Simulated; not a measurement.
# SnSe: band edges up the ladder

The task, for SnSe: read the levels at named points of the zone under several functionals.

Computed with an electronic-structure code (DFT PBEsol, scalar-relativistic, plane waves, PAW, unless a step's input says otherwise).

That is the level of the relaxation; later steps name their own.

1 further run of the same task is left out (set aside as unsound or not needed).

## 1. Starting point

Symmetry: Fm-3m, No. 225, cubic system. Conventional cell: a = 5.946 Å, b = 5.946 Å, c = 5.946 Å, α = 90.00°, β = 90.00°, γ = 90.00°. Around Sn (site symmetry m-3m) lie 6 Se at 2.97 Å. Around Se (site symmetry m-3m) lie 6 Sn at 2.97 Å.

Coordinates:

```cif
data_structure
_symmetry_space_group_name_H-M 'P 1'
_symmetry_Int_Tables_number 1
_cell_length_a 4.2041
_cell_length_b 4.2041
_cell_length_c 4.2041
_cell_angle_alpha 60.000
_cell_angle_beta 60.000
_cell_angle_gamma 60.000
_cell_volume 52.54
loop_
_atom_site_label
_atom_site_type_symbol
_atom_site_fract_x
_atom_site_fract_y
_atom_site_fract_z
_atom_site_occupancy
Sn1 Sn 0.00000 0.00000 0.00000 1
Se1 Se 0.50000 0.50000 0.50000 1
```

It is the result of an earlier relaxation at this level (volume 26.27 Å³/atom; gap on the mesh: 0.75 eV).

## 2. Band edges over the whole zone

input.yaml reads:

```yaml
crystal:
  lattice:
    - [0.0, 2.9727546589, 2.9727546589]
    - [2.9727546589, 0.0, 2.9727546589]
    - [2.9727546589, 2.9727546589, 0.0]
  atoms:
    - { symbol: Sn, position: [0.0, 0.0, 0.0] }
    - { symbol: Se, position: [0.5, 0.5, 0.5] }
basis:
  ecutwfc: 420
kpoints:
  mp_grid: { grid: [8, 8, 8] }
  band_path: { path: [VBM, CBM], npoints: 2 }
hamiltonian:
  xc: pbesol
scf:
  occupations: { method: gaussian, width: 0.02 }
output:
  forces: true
  stress: true
  eigenvalues: true
```

Command:

```console
$ dft run input.yaml --threads 1 --pin off --max-ram 2560MiB --backend cpu --events-out ev --progress --plain --runs-dir out
```

Output (excerpt; [...] marks lines left out):

```text
Warning: RAYON_NUM_THREADS=1 ignored (pool sized by the plan → 1); use --threads N
[...]
Pseudopotentials: kind: paw
Pseudopotential: Sn, paw, valence charge 14, recommended cutoff 420 eV (normal), Sn.paw
Pseudopotential: Se, paw, valence charge 16, recommended cutoff 420 eV (normal), Se.paw
Functional definition: PBEsol
[...]
Crystal: 2 atoms, lattice volume = 52.542 Å³
Basis set: ecut = 420 eV, 965 PW (Γ), exchange–correlation on 60×60×60 points (8 copies of the dense FFT grid, shifted against one another)
Bands: 19, of which v1, the nominal top of the filled ones, is band 15 counted from 1 (14 counted from 0)
Symmetry: 48 space group operations
Space group: Fm-3m (ITA 225), of the structure as read, at distance tolerance 3.7e-5 Å
k-points: 29 of 512
[...]
SCF iter   1: F=—  HF=-11374.866441 eV  |F-HF|=—  |Δ(HF+E_count)|=         —  Δρ=2.78e-3  dr2=6.13e-3  ethr=1.77e-3  ⟨swp⟩=6.1  Hψ=2689  notcnv=0
[...]
SCF iter   6: F=-11374.862783 eV  HF=-11374.862783 eV  |F-HF|=3.82e-8  |Δ(HF+E_count)|=   2.68e-7  Δρ=3.79e-6  dr2=7.47e-9  ethr=3.33e-10  ⟨swp⟩=5.9  Hψ=2601  notcnv=0
[...]
NSCF: frozen V_eff on 16 k-points
NSCF: frozen V_eff on 16 k-points
NSCF: frozen V_eff on 16 k-points
NSCF: frozen V_eff on 16 k-points
NSCF: frozen V_eff on 1 k-points
NSCF: frozen V_eff on 16 k-points
NSCF: frozen V_eff on 7 k-points
NSCF: frozen V_eff on 14 k-points
NSCF: frozen V_eff on 16 k-points
NSCF: frozen V_eff on 4 k-points
NSCF: frozen V_eff on 16 k-points
NSCF: frozen V_eff on 5 k-points
[...]
NSCF: frozen V_eff on 16 k-points
NSCF: frozen V_eff on 7 k-points
NSCF: frozen V_eff on 16 k-points
NSCF: frozen V_eff on 16 k-points
NSCF: frozen V_eff on 2 k-points
NSCF: frozen V_eff on 16 k-points
NSCF: frozen V_eff on 4 k-points
NSCF: frozen V_eff on 16 k-points
NSCF: frozen V_eff on 16 k-points
NSCF: frozen V_eff on 4 k-points
NSCF: frozen V_eff on 16 k-points
NSCF: frozen V_eff on 6 k-points
NSCF: frozen V_eff on 16 k-points
NSCF: frozen V_eff on 15 k-points
NSCF: frozen V_eff on 16 k-points
NSCF: frozen V_eff on 8 k-points
NSCF: frozen V_eff on 12 k-points
NSCF: frozen V_eff on 16 k-points
NSCF: frozen V_eff on 15 k-points
NSCF: frozen V_eff on 6 k-points
NSCF: frozen V_eff on 14 k-points
NSCF: frozen V_eff on 14 k-points
NSCF: frozen V_eff on 10 k-points
NSCF: frozen V_eff on 8 k-points
NSCF: frozen V_eff on 14 k-points
NSCF: frozen V_eff on 6 k-points
WARN: the band path's VBM lies 0.010 eV over its CBM: any gap on the run's own k-points comes from their sampling
NSCF: frozen V_eff on 3 k-points
SCF converged after 6 iterations
Free energy (F): -11374.862783 eV
[...]
E sigma→0 (E₀):  -11374.862783 eV
Fermi energy:    9.743824 eV
[...]
--- Forces (eV/Å), atoms counted from 1 ---
  atom   1  Sn    -0.00000000    -0.00000000     0.00000000
  atom   2  Se     0.00000000    -0.00000000     0.00000000
[...]
--- Stress (GPa, compression-positive) ---
       -0.002395       0.000000       0.000000
        0.000000      -0.002395       0.000000
        0.000000      -0.000000      -0.002395
  P = ⅓ Tr σ = -0.0024 GPa (-0.024 kbar)
--- Band table (eV; the first three rows and the last of 29) ---
  k-point 0: bands = ["-38.3420", "-38.3420", "-38.3401", "-38.3401", "-38.3401", "-12.0265", "-12.0265", "-12.0252", "-12.0252", "-12.0252", "-4.6592", "4.4928", "7.1914", "7.1914", "7.1914", "13.9100", "13.9100", "13.9100", "15.2479"]
[...]
```

Run time: 22 s. Hardware: 1 thread of Intel Xeon at 2.50GHz (Skylake/Cascade Lake), shared host; peak memory 0.36 GiB.

## 3. The run at PBEsol

input.yaml, as its differences from that of step 2:

```diff
@@ -12,3 +12,13 @@
   mp_grid: { grid: [8, 8, 8] }
-  band_path: { path: [VBM, CBM], npoints: 2 }
+  band_path:
+    path:
+      - [0.0, 0.0, 0.0]
+      - [0.5, 0.0, 0.5]
+      - [0.625, 0.25, 0.625]
+      - [0.375, 0.375, 0.75]
+      - [0.5, 0.5, 0.5]
+      - [0.5, 0.25, 0.75]
+      - [-0.0625, -0.057983, 0.491292]
+      - [-0.066406, -0.03776, 0.472168]
+    npoints: 1
 hamiltonian:
@@ -17,2 +27,3 @@
   occupations: { method: gaussian, width: 0.02 }
+  n_extra_bands: 4
 output:
```

Command:

```console
$ dft run input.yaml --threads 1 --pin off --max-ram 2560MiB --backend cpu --events-out ev --progress --plain --runs-dir out
```

Output:

```text
Warning: RAYON_NUM_THREADS=1 ignored (pool sized by the plan → 1); use --threads N
scf.n_extra_bands = 4 over 15 filled bands (N_el = 30.0): the run solves 19 bands
Engine: dft, x86_64-unknown-linux-gnu
[... 4 set-up lines as earlier in the session ...]
  exchange = pbesol_x
  correlation = pbesol_c
Crystal: 2 atoms, lattice volume = 52.542 Å³
Basis set: ecut = 420 eV, 965 PW (Γ), exchange–correlation on 60×60×60 points (8 copies of the dense FFT grid, shifted against one another)
Bands: 19, of which v1, the nominal top of the filled ones, is band 15 counted from 1 (14 counted from 0)
[... 2 set-up lines as earlier in the session ...]
k-points: 29 of 512
Non-local potential: Sn, projectors of the file, l = 0: 2, l = 1: 2, l = 2: 2, l = 3: 2
Non-local potential: Se, projectors of the file, l = 0: 2, l = 1: 2, l = 2: 3, l = 3: 1
PAW form: soft (Blöchl's): semilocal exchange-correlation on the pseudo side does not see the compensation charge
PAW frozen core: Sn, regenerated for the run's functional, and the local potential with it (the file was generated under x = pbe(κ = 0.804, μ = 0.2195149727645171), c = pbe(β = 0.06672455060314922))
PAW frozen core: Se, regenerated for the run's functional, and the local potential with it (the file was generated under x = pbe(κ = 0.804, μ = 0.2195149727645171), c = pbe(β = 0.06672455060314922))
PAW one-centre angular grid: Sn, 590 points (default); XC on 64 Gauss nodes
PAW one-centre angular grid: Se, 590 points (default); XC on 64 Gauss nodes
Initial density: superposition of atomic densities (neutral atoms: chi_scale 0, normalization atom), corrected by the library's trained network
Initial wavefunctions: pseudopotential atomic-orbital guess
Functional: x = pbesol(κ = 0.804, μ = 0.12345679012345678), c = pbesol(β = 0.046)
SCF iter   1: F=—  HF=-11374.866441 eV  |F-HF|=—  |Δ(HF+E_count)|=         —  Δρ=2.78e-3  dr2=6.13e-3  ethr=1.77e-3  ⟨swp⟩=6.1  Hψ=2689  notcnv=0
preconditioner: auto → none  [insulator: Δε(μ)=0.758 eV  Ē_g=17.408 eV  σ=0.020 eV  W_gap=1.00  n_scr=14 (ndim 8)  ℏωp=22.9 eV  f_vac=0.011  D(μ)=0.00/eV (n_scr^D=0)  ε∞_Penn≈2.7]
SCF iter   2: F=—  HF=-11374.862946 eV  |F-HF|=—  |Δ(HF+E_count)|=   3.49e-3  Δρ=1.04e-3  dr2=5.31e-4  ethr=2.04e-5  ⟨swp⟩=2.1  Hψ=1059  notcnv=0
SCF iter   3: F=—  HF=-11374.862779 eV  |F-HF|=—  |Δ(HF+E_count)|=   1.67e-4  Δρ=3.34e-4  dr2=5.13e-5  ethr=1.77e-6  ⟨swp⟩=2.1  Hψ=1001  notcnv=0
SCF iter   4: F=—  HF=-11374.862780 eV  |F-HF|=—  |Δ(HF+E_count)|=   1.01e-6  Δρ=1.52e-4  dr2=8.35e-6  ethr=1.71e-7  ⟨swp⟩=2.1  Hψ=945  notcnv=0
SCF iter   5: F=—  HF=-11374.862783 eV  |F-HF|=—  |Δ(HF+E_count)|=   3.27e-6  Δρ=2.96e-5  dr2=5.40e-7  ethr=2.78e-8  ⟨swp⟩=2.7  Hψ=986  notcnv=0
SCF iter   6: F=-11374.862783 eV  HF=-11374.862783 eV  |F-HF|=3.82e-8  |Δ(HF+E_count)|=   2.68e-7  Δρ=3.79e-6  dr2=7.47e-9  ethr=3.33e-10  ⟨swp⟩=5.9  Hψ=2601  notcnv=0
SCF 1 converged in 6 iterations: F = -11374.862783 eV  dr2 = 7.47e-9
NSCF: frozen V_eff on 8 k-points
SCF converged after 6 iterations
Free energy (F): -11374.862783 eV
Harris-Foulkes:  -11374.862783 eV  (|F-HF|=3.82e-8)
Internal energy: -11374.862783 eV  (E = F + TS)
E sigma→0 (E₀):  -11374.862783 eV
Fermi energy:    9.743824 eV
--- Per-component energies (eV) ---
  E_band       = -466.213797
  E_kinetic    = 304.206714
  E_local      = -3266.289855  (includes V_loc(G=0)·N_el)
  E_nonlocal   = -623.561389
  E_hartree    = 1723.320449
  E_xc         = -483.655950
  E_vxc        = -196.005633  (∫ρ·V_xc dr)
  E_paw        = -5929.421165  (= ΣΔE_a)
  E_vpaw       = -131.210229  (= ΣTr[D̂ρ^β])
  E_aug_tail   = -0.000567  (compensation charges beyond the density's cutoff)
  E_ewald      = -3100.754310
  E_core_change = 1.293290  (= ΣΔE_core)
  E_smearing   = -0.000000  (= −TS)
  E_closure    = 0.000000  (closes the sum)
  Σ components = -11374.862783   (vs F -11374.862783, Δ=0.00e0)
--- Forces (eV/Å), atoms counted from 1 ---
  atom   1  Sn    -0.00000000    -0.00000000     0.00000000
  atom   2  Se     0.00000000    -0.00000000     0.00000000
  max |Σ_I F_I| component: 1.11e-30 eV/Å
--- Stress (GPa, compression-positive) ---
       -0.002395       0.000000       0.000000
        0.000000      -0.002395       0.000000
        0.000000      -0.000000      -0.002395
  P = ⅓ Tr σ = -0.0024 GPa (-0.024 kbar)
--- Band table (eV; the first three rows and the last of 29) ---
  k-point 0: bands = ["-38.3420", "-38.3420", "-38.3401", "-38.3401", "-38.3401", "-12.0265", "-12.0265", "-12.0252", "-12.0252", "-12.0252", "-4.6592", "4.4928", "7.1914", "7.1914", "7.1914", "13.9100", "13.9100", "13.9100", "15.2479"]
  k-point 1: bands = ["-38.3420", "-38.3420", "-38.3401", "-38.3401", "-38.3401", "-12.0278", "-12.0278", "-12.0248", "-12.0231", "-12.0231", "-4.5415", "3.8322", "7.2109", "7.2109", "7.7128", "12.9746", "13.1234", "13.1234", "15.2278"]
  k-point 2: bands = ["-38.3420", "-38.3420", "-38.3401", "-38.3400", "-38.3400", "-12.0313", "-12.0313", "-12.0238", "-12.0177", "-12.0177", "-4.2226", "2.6454", "7.2785", "7.2785", "8.5038", "11.6553", "11.9168", "11.9168", "15.5289"]
  k-point 28: bands = ["-38.3420", "-38.3420", "-38.3400", "-38.3400", "-38.3399", "-12.0512", "-12.0256", "-12.0189", "-12.0189", "-12.0042", "-3.2913", "2.4375", "4.5230", "4.5230", "8.6886", "10.9627", "14.2603", "14.2603", "16.7940"]
```

It took 4.4 s on 1 thread of Intel Xeon at 2.50GHz (Skylake/Cascade Lake), shared host; peak memory 0.35 GiB.

Levels at named points, in eV from the top of the last band filled by count:

| point | band 13 | band 14 | band 15 | band 16 | band 17 | band 18 |
| --- | --- | --- | --- | --- | --- | --- |
| Γ | -2.44 | -2.44 | -2.44 | 4.28 | 4.28 | 4.28 |
| X | -5.92 | -3.98 | -3.98 | 2.65 | 5.38 | 5.38 |
| U | -5.49 | -3.48 | -2.71 | 3.11 | 3.55 | 5.09 |
| K | -5.49 | -3.48 | -2.71 | 3.11 | 3.55 | 5.09 |
| L | -2.19 | -2.19 | -0.26 | 0.55 | 1.04 | 1.04 |
| W | -5.11 | -5.11 | -0.95 | 1.33 | 4.63 | 4.63 |
| top* | -2.56 | -2.22 | 0.00 | 0.00 | 1.12 | 1.83 |
| bottom* | -2.48 | -2.27 | -0.01 | -0.01 | 1.16 | 1.72 |

* Points where the relaxation's level has its edges, typed into the path; another level's edges can lie beside them.

## 4. Levels with r2SCAN

input.yaml, as its differences from that of step 3:

```diff
@@ -9,3 +9,3 @@
 basis:
-  ecutwfc: 420
+  ecutwfc: 500
 kpoints:
@@ -24,3 +24,3 @@
 hamiltonian:
-  xc: pbesol
+  xc: r2scan
 scf:
@@ -32 +32,5 @@
   eigenvalues: true
+  write_density: true
+  write_potential: true
+  elf: true
+  volumetric_format: npy
```

Command:

```console
$ dft run input.yaml --threads 1 --pin off --max-ram 2560MiB --backend cpu --events-out ev --progress --plain --runs-dir out
```

Output (excerpt; [...] marks lines left out):

```text
Warning: RAYON_NUM_THREADS=1 ignored (pool sized by the plan → 1); use --threads N
scf.n_extra_bands = 4 over 15 filled bands (N_el = 30.0): the run solves 19 bands
[...]
[... 1 set-up line as earlier in the session ...]
Pseudopotential: Sn, paw, valence charge 14, recommended cutoff 500 eV (meta_gga), Sn.paw
Pseudopotential: Se, paw, valence charge 16, recommended cutoff 500 eV (meta_gga), Se.paw
Functional definition: r2SCAN
[...]
Crystal: 2 atoms, lattice volume = 52.542 Å³
Basis set: ecut = 500 eV, 1363 PW (Γ), exchange–correlation on 128×128×128 points (64 copies of the dense FFT grid, shifted against one another)
Bands: 19, of which v1, the nominal top of the filled ones, is band 15 counted from 1 (14 counted from 0)
[... 2 set-up lines as earlier in the session ...]
k-points: 29 of 512
[...]
SCF iter   6: F=-11517.578419 eV  HF=-11517.578419 eV  |F-HF|=1.04e-9  |Δ(HF+E_count)|=   1.78e-8  Δρ=5.82e-6  dr2=2.03e-8  dr2_τ=2.66e-10  ethr=3.33e-10  ⟨swp⟩=9.7  Hψ=3688  notcnv=0
[...]
NSCF: frozen V_eff on 8 k-points
SCF converged after 6 iterations
Free energy (F): -11517.578419 eV
[...]
E sigma→0 (E₀):  -11517.578419 eV
Fermi energy:    10.059893 eV
[...]
--- Forces (eV/Å), atoms counted from 1 ---
  atom   1  Sn    -0.00000000     0.00000000    -0.00000000
  atom   2  Se     0.00000000    -0.00000000    -0.00000000
[...]
--- Stress (GPa, compression-positive) ---
        2.003791       0.000000       0.000000
        0.000000       2.003791       0.000000
       -0.000000      -0.000000       2.003791
  P = ⅓ Tr σ = 2.0038 GPa (20.038 kbar)
--- Band table (eV; the first three rows and the last of 29) ---
  k-point 0: bands = ["-39.1344", "-39.1344", "-39.1309", "-39.1309", "-39.1309", "-12.8497", "-12.8497", "-12.8497", "-12.8478", "-12.8478", "-5.2335", "4.6512", "7.0035", "7.0035", "7.0035", "14.2672", "14.2672", "14.2672", "15.7560"]
[...]
```

Wall time 10 s (1 thread of Intel Xeon at 2.50GHz (Skylake/Cascade Lake), shared host); peak memory 0.5 GiB.

Levels at named points, in eV from the top of the last band filled by count:

| point | band 13 | band 14 | band 15 | band 16 | band 17 | band 18 |
| --- | --- | --- | --- | --- | --- | --- |
| Γ | -2.78 | -2.78 | -2.78 | 4.48 | 4.48 | 4.48 |
| X | -6.25 | -4.32 | -4.32 | 2.96 | 5.66 | 5.66 |
| U | -5.81 | -3.80 | -2.87 | 3.34 | 3.67 | 5.45 |
| K | -5.81 | -3.80 | -2.87 | 3.34 | 3.67 | 5.45 |
| L | -2.50 | -2.50 | -0.04 | 0.59 | 1.08 | 1.08 |
| W | -5.44 | -5.44 | -1.13 | 1.45 | 4.93 | 4.93 |
| top* | -2.85 | -2.54 | 0.00 | 0.20 | 1.16 | 1.92 |
| bottom* | -2.77 | -2.58 | -0.01 | 0.19 | 1.21 | 1.80 |

* Points where the relaxation's level has its edges, typed into the path; another level's edges can lie beside them.

(Continued in part 2 of 2.)
